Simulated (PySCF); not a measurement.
**SnF2 (SMILES [F][Sn][F]): PBE/STO-3G**

Aim: the energy change on altering one bond length of SnF2 at PBE/STO-3G, from 2 runs. 

The calculation is run with PySCF 2.14.0.

7 further runs of the same task are left out: 7 set aside as unsound or not needed.

### Step 1. The structure to begin with

SnF2: 3 atoms, total charge 0, spin state singlet. As SMILES, `[F][Sn][F]`. The shape comes from GFN2-xTB, which is rough for such elements, and wasn't checked as a minimum.

Bond lengths: Sn1–F2 2.077 Å, Sn1–F3 2.076 Å. Angles: F2–Sn1–F3 102.6°.

### Step 2. The energy at PBE/STO-3G

Input file run.py:

```python
from pyscf import gto, dft

mol = gto.M(
    atom=[
    ('Sn', (0.005290, -0.007560, -0.865150)),
    ('F', (1.618310, -0.021230, 0.443060)),
    ('F', (-1.623610, 0.028790, 0.422090)),
],
    charge=0,
    verbose=3,
    max_memory=1860,
    basis='sto-3g',
)

calc0 = dft.RKS(mol, xc='pbe')
calc0.conv_tol = 1e-10
calc0.grids.level = 5
calc0.kernel()
if not calc0.converged:
    calc0 = calc0.newton().run(calc0.mo_coeff, calc0.mo_occ)

e_tot = calc0.e_tot
print('Final energy', e_tot)
```

Command:

```sh
$ OMP_NUM_THREADS=1 python run.py
```

The log of the run:

```text
converged SCF energy = -6161.28945294964
Final energy -6161.289452949642
```

Run time: 4.5 s. Hardware: 1 thread of Arm Neoverse V1, shared host; peak memory 0.27 GiB.

### Step 3. The distorted shape at the same level

Input file job.py:

```python
from pyscf import gto, dft

system = gto.Mole()
system.atom = [
    ('Sn', (-0.317347, -0.004826, -1.126819)),
    ('F', (1.618310, -0.021230, 0.443060)),
    ('F', (-1.946247, 0.031524, 0.160421)),
]
system.basis = 'sto-3g'
system.verbose = 3
system.max_memory = 1860
system.build()

mf = dft.RKS(system, xc='pbe')
mf.conv_tol = 1e-10
mf.grids.level = 5
mf.kernel()
if not mf.converged:
    mf = mf.newton().run(mf.mo_coeff, mf.mo_occ)

energy = mf.e_tot
print(f'total energy: {energy:.8f} hartree')
```

Command:

```sh
$ OMP_NUM_THREADS=1 python job.py
```

The log of the run:

```text
converged SCF energy = -6161.22769339069
total energy: -6161.22769339 hartree
```

Wall time 5.4 s (1 thread of Arm Neoverse V1, shared host); peak memory 0.27 GiB.

### Step 4. Results

Level: PBE/STO-3G.

| quantity | value |
| --- | --- |
| first shape: total energy | -6161.28945 Eh |
| first shape: dipole moment | 0.04 D |
| first shape: HOMO energy | -1.72 eV |
| first shape: LUMO energy | 0.62 eV |
| first shape: HOMO–LUMO gap | 2.34 eV |
| distorted shape: total energy | -6161.22769 Eh |
| distorted shape: dipole moment | 1.03 D |
| distorted shape: HOMO energy | -0.93 eV |
| distorted shape: LUMO energy | 0.20 eV |
| distorted shape: HOMO–LUMO gap | 1.13 eV |
| energy change with the Sn1–F2 bond stretched from 2.077 to 2.492 Å | 1.681 eV |

**Reading.** With the Sn1–F2 bond stretched from 2.077 to 2.492 Å the energy rises by 1.68 eV (162 kJ/mol). The first shape isn't relaxed at this level, so the change isn't measured from a minimum. The minimal basis adds a large error of its own. Mulliken charges (first shape) run from -0.16 on F2 to +0.32 on Sn1; they depend strongly on the basis. Relativity is left out (first shape) although the molecule holds a heavy atom. Relativity is left out (distorted shape) although the molecule holds a heavy atom.
